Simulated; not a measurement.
# ZrSi3O8: further runs on a relaxed guess, part 2 of 4

The task, for ZrSi3O8: see whether it has a gap, which orbitals make up the states near it and how charge is shared, tighten the relaxation, compute its phonons and see how the gap depends on the level of theory.

DFT PBE, scalar-relativistic, plane waves, PAW. Earlier steps stand in the parts before.

### Step 3. Changing settings: xc_grid 4, occupations.method methfessel_paxton, occupations.width 0.1

input.yaml reads:

```yaml
crystal:
  lattice:
    - [3.7667165894, -3.8310783101, -0.0009682179]
    - [3.7667165894, 3.8310783101, -0.0009682179]
    - [-0.0020985326, 0.0, 7.6222758873]
  atoms:
    - { symbol: Zr, position: [0.4799010067, 0.5200989933, 0.0] }
    - { symbol: Si, position: [0.9752717671, 0.4759775319, 0.7302700047] }
    - { symbol: Si, position: [0.5240224681, 0.0247282329, 0.2697299953] }
    - { symbol: Si, position: [0.0231923533, 0.9768076467, 0.5] }
    - { symbol: O, position: [0.0415312449, 0.2392075946, 0.6062270808] }
    - { symbol: O, position: [0.5313340495, 0.8572091751, 0.0907071682] }
    - { symbol: O, position: [0.1427908249, 0.4686659505, 0.9092928318] }
    - { symbol: O, position: [0.7607924054, 0.9584687551, 0.3937729192] }
    - { symbol: O, position: [0.0374195359, 0.738678657, 0.6310103969] }
    - { symbol: O, position: [0.5374911151, 0.3144067212, 0.2083039827] }
    - { symbol: O, position: [0.6855932788, 0.4625088849, 0.7916960173] }
    - { symbol: O, position: [0.261321343, 0.9625804641, 0.3689896031] }
basis:
  ecutwfc: 420
  xc_grid: 4
kpoints:
  mp_grid: { grid: [4, 4, 4] }
hamiltonian:
  xc: pbe
scf:
  occupations: { method: methfessel_paxton, width: 0.1 }
output:
  forces: true
  eigenvalues: true
  stress: true
```

The run is started by

```sh
dft run input.yaml --threads 1 --pin off --max-ram 2560MiB --backend cpu --events-out ev --progress --plain --runs-dir out
```

Log:

```text
Warning: RAYON_NUM_THREADS=1 ignored (pool sized by the plan → 1); use --threads N
Engine: dft, aarch64-unknown-linux-gnu
Pseudopotentials: kind: paw
Pseudopotential: Zr, paw, valence charge 12, recommended cutoff 420 eV (normal), Zr.paw
Pseudopotential: Si, paw, valence charge 4, recommended cutoff 420 eV (normal), Si.paw
Pseudopotential: O, paw, valence charge 6, recommended cutoff 420 eV (normal), O.paw
Functional definition: PBE
  parameter kappa = 0.804
  parameter beta = 0.06672455060314922
  exchange = pbe_x(kappa = kappa, mu = beta*pi^2/3)
  correlation = pbe_c(beta = beta)
Crystal: 12 atoms, lattice volume = 219.988 Å³
Basis set: ecut = 420 eV, 4265 PW (Γ), exchange–correlation on 144×144×216 points (64 copies of the dense FFT grid, shifted against one another)
Bands: 48, of which v1, the nominal top of the filled ones, is band 36 counted from 1 (35 counted from 0)
Symmetry: 2 space group operations
Space group: C2 (ITA 5), of the structure as read, at distance tolerance 6.0e-5 Å
k-points: 24 of 64 (time reversal used)
Non-local potential: Zr, projectors of the file, l = 0: 3, l = 1: 2, l = 2: 2, l = 3: 2
Non-local potential: Si, projectors of the file, l = 0: 2, l = 1: 2, l = 2: 2
Non-local potential: O, projectors of the file, l = 0: 2, l = 1: 2, l = 2: 1
PAW form: soft (Blöchl's): semilocal exchange-correlation on the pseudo side does not see the compensation charge
PAW one-centre angular grid: Zr, 590 points (default); XC on 64 Gauss nodes
PAW one-centre angular grid: Si, 110 points (default); XC on 64 Gauss nodes
PAW one-centre angular grid: O, 110 points (default); XC on 64 Gauss nodes
Initial density: superposition of atomic densities (neutral atoms: chi_scale 0, normalization atom), corrected by the library's trained network
Initial wavefunctions: pseudopotential atomic-orbital guess
Functional: x = pbe(κ = 0.804, μ = 0.2195149727645171), c = pbe(β = 0.06672455060314922)
SCF iter   1: F=—  HF=-10645.443996 eV  |F-HF|=—  |Δ(HF+E_count)|=         —  Δρ=2.17e-3  dr2=9.51e-3  ethr=1.77e-3  ⟨swp⟩=7.4  Hψ=5754  notcnv=0  defer=15
preconditioner: auto → Resta (q_TF=auto, 2.265 Å⁻¹)  ε∞=3.0  [insulator: Δε(μ)=5.147 eV  Ē_g=14.101 eV  σ=0.100 eV  W_gap=1.00  n_scr=36 (ndim 8)  ℏωp=20.0 eV  f_vac=0.313  D(μ)=-0.00/eV (n_scr^D=0)  ε∞_Penn≈3.0]
SCF iter   2: F=—  HF=-10645.445473 eV  |F-HF|=—  |Δ(HF+E_count)|=   1.48e-3  S|Δr|=    0.00e0  Δρ=9.41e-4  dr2=1.11e-3  ethr=1.32e-5  ⟨swp⟩=2.0  Hψ=2154  notcnv=0  defer=18
SCF iter   3: F=—  HF=-10645.446622 eV  |F-HF|=—  |Δ(HF+E_count)|=   1.15e-3  S|Δr|=    0.00e0  Δρ=4.12e-4  dr2=3.17e-4  ethr=1.54e-6  ⟨swp⟩=2.1  Hψ=1515  notcnv=0
automatic band count: iteration 3 solves 45 bands in place of 48: the levels show a gap, and the empty bands left out lie too high to hold charge; the band table lists the bands solved (type scf.n_extra_bands for more)
SCF iter   4: F=—  HF=-10645.446995 eV  |F-HF|=—  |Δ(HF+E_count)|=   3.73e-4  S|Δr|=    0.00e0  Δρ=1.41e-4  dr2=4.05e-5  ethr=4.41e-7  ⟨swp⟩=2.0  Hψ=1575  notcnv=0
SCF iter   5: F=—  HF=-10645.447160 eV  |F-HF|=—  |Δ(HF+E_count)|=   1.65e-4  S|Δr|=    0.00e0  Δρ=5.20e-5  dr2=5.28e-6  ethr=5.63e-8  ⟨swp⟩=2.0  Hψ=1578  notcnv=0
SCF iter   6: F=—  HF=-10645.447162 eV  |F-HF|=—  |Δ(HF+E_count)|=   2.33e-6  S|Δr|=    0.00e0  Δρ=2.06e-5  dr2=8.62e-7  ethr=7.33e-9  ⟨swp⟩=2.0  Hψ=1605  notcnv=0
SCF iter   7: F=-10645.447163 eV  HF=-10645.447163 eV  |F-HF|=1.75e-8  |Δ(HF+E_count)|=   4.49e-7  S|Δr|=    0.00e0  Δρ=6.33e-6  dr2=8.74e-8  ethr=1.39e-10  ⟨swp⟩=9.7  Hψ=5280  notcnv=0
SCF 1 converged in 7 iterations: F = -10645.447163 eV  dr2 = 8.74e-8
SCF converged after 7 iterations
Stability not checked: this state was not tested for a lower state beside it, because cold or Methfessel-Paxton smearing, or corrected tetrahedra, fill the levels in a way that the test cannot read (fill_not_monotonic; see scf.lower_state_search)
Free energy (F): -10645.447163 eV
Harris-Foulkes:  -10645.447163 eV  (|F-HF|=1.75e-8)
Internal energy: -10645.447163 eV  (E = F + TS)
E sigma→0 (E₀):  -10645.447163 eV
Fermi energy:    3.184459 eV
Step filling:    the computed levels leave a gap of 5.1755 eV = 51.8 smearing widths at the electron count; against every level under it full and every level over it empty, smearing changes F+E_penalty+E_count by +2.12e-291 meV and its σ→0 estimate by -7.09e-289 meV
--- Per-component energies (eV) ---
  E_band       = -604.739325
  E_kinetic    = 1888.089443
  E_local      = -6232.156901  (includes V_loc(G=0)·N_el)
  E_nonlocal   = 531.623075
  E_hartree    = 2338.178469
  E_xc         = -921.219648
  E_vxc        = -1089.105120  (∫ρ·V_xc dr)
  E_paw        = -5762.393180  (= ΣΔE_a)
  E_vpaw       = -379.571087  (= ΣTr[D̂ρ^β])
  E_aug_tail   = 0.020521  (compensation charges beyond the density's cutoff)
  E_ewald      = -2487.588942
  E_smearing   = 0.000000  (= −TS)
  E_closure    = -0.000000  (closes the sum)
  Σ components = -10645.447163   (vs F -10645.447163, Δ=0.00e0)
--- Forces (eV/Å), atoms counted from 1 ---
  atom   1  Zr     0.00000000     0.00038952     0.00000000
  atom   2  Si    -0.00100403     0.00135001    -0.00000734
  atom   3  Si     0.00100403     0.00135001     0.00000734
  atom   4  Si     0.00000000    -0.00048463     0.00000000
  atom   5  O      0.00020975     0.00006105     0.00058699
  atom   6  O      0.00010500    -0.00093938    -0.00032966
  atom   7  O     -0.00010500    -0.00093938     0.00032966
  atom   8  O     -0.00020975     0.00006105    -0.00058699
  atom   9  O      0.00090759     0.00009701    -0.00041916
  atom  10  O      0.00021414    -0.00046302    -0.00064693
  atom  11  O     -0.00021414    -0.00046302     0.00064693
  atom  12  O     -0.00090759     0.00009701     0.00041916
  max |Σ_I F_I| component: 1.16e-4 eV/Å
--- Stress (GPa, compression-positive) ---
       -0.043215       0.000000      -0.001740
        0.000000      -0.029009      -0.000000
       -0.001734      -0.000000      -0.043120
  P = ⅓ Tr σ = -0.0384 GPa (-0.384 kbar)
--- Band table (eV; the first three rows and the last of 24) ---
  k-point 0: bands = ["-46.2720", "-24.6852", "-24.6396", "-24.6092", "-18.2270", "-17.3506", "-16.6181", "-16.6139", "-16.4006", "-15.8156", "-15.4852", "-15.4479", "-8.2081", "-6.2688", "-4.7909", "-4.7839", "-3.9558", "-3.5270", "-3.2705", "-3.0521", "-1.8002", "-1.7374", "-1.7342", "-1.6021", "-1.3318", "-1.2621", "-1.2062", "-0.9413", "-0.8789", "-0.5859", "-0.5216", "0.1249", "0.1766", "0.4178", "0.5791", "0.5948", "5.7713", "6.4208", "6.6671", "7.1870", "7.5914", "7.6392", "8.8077", "9.0324", "9.9114"]
  k-point 1: bands = ["-46.2720", "-24.6852", "-24.6396", "-24.6092", "-18.2134", "-17.4005", "-16.6185", "-16.6138", "-16.2994", "-15.8819", "-15.4846", "-15.4482", "-8.1954", "-6.2953", "-4.7997", "-4.7876", "-3.8950", "-3.5442", "-3.2542", "-3.0463", "-1.8477", "-1.7323", "-1.6566", "-1.5971", "-1.3969", "-1.2936", "-1.2191", "-0.9656", "-0.8717", "-0.8290", "-0.2101", "0.1787", "0.2302", "0.3925", "0.5139", "0.5483", "6.0092", "6.4182", "6.6829", "7.1736", "7.5254", "7.5736", "8.0764", "9.4464", "9.7674"]
  k-point 2: bands = ["-46.2720", "-24.6852", "-24.6396", "-24.6092", "-18.1989", "-17.4472", "-16.6187", "-16.6139", "-16.1449", "-16.0058", "-15.4841", "-15.4485", "-8.1824", "-6.3217", "-4.8077", "-4.7915", "-3.8229", "-3.5724", "-3.2412", "-3.0371", "-1.8622", "-1.7312", "-1.6362", "-1.5644", "-1.4612", "-1.3027", "-1.2125", "-1.0699", "-0.8955", "-0.8681", "0.0808", "0.1538", "0.2734", "0.3722", "0.4298", "0.4904", "6.3599", "6.4955", "6.7994", "6.9125", "7.1991", "7.5589", "7.8286", "9.5889", "9.6455"]
  k-point 23: bands = ["-46.2719", "-24.6805", "-24.6480", "-24.6191", "-17.7051", "-17.4113", "-17.4069", "-16.5618", "-15.9288", "-15.8970", "-15.7993", "-15.3459", "-6.8903", "-6.3233", "-6.2507", "-4.5450", "-3.7294", "-3.5842", "-3.1745", "-2.9931", "-2.0915", "-1.8944", "-1.8449", "-1.3835", "-1.3650", "-1.3540", "-1.0031", "-0.7533", "-0.7501", "-0.6905", "-0.4195", "-0.1995", "-0.0292", "0.0146", "0.2138", "0.3467", "6.2996", "6.3844", "7.0865", "7.5619", "7.7327", "9.3800", "9.5066", "9.6148", "9.6638"]
```

Run time: 22 s. Hardware: 1 thread of Arm Neoverse V1, shared host; peak memory 0.6 GiB.

```
    run     ending       energy change  pressure (GPa)  gap (eV)  force (eV/Å)  cycles     time
 step 2  converged                   0             0.0      5.18          0.00       7  3.5 min
variant  converged  0.0 meV/atom (σ→0)             0.0      5.18          0.00       7     22 s
```

Changing the numerical grids and smearing hardly moves the energy: 0.0 meV/atom.

[end of part 2 of 4]
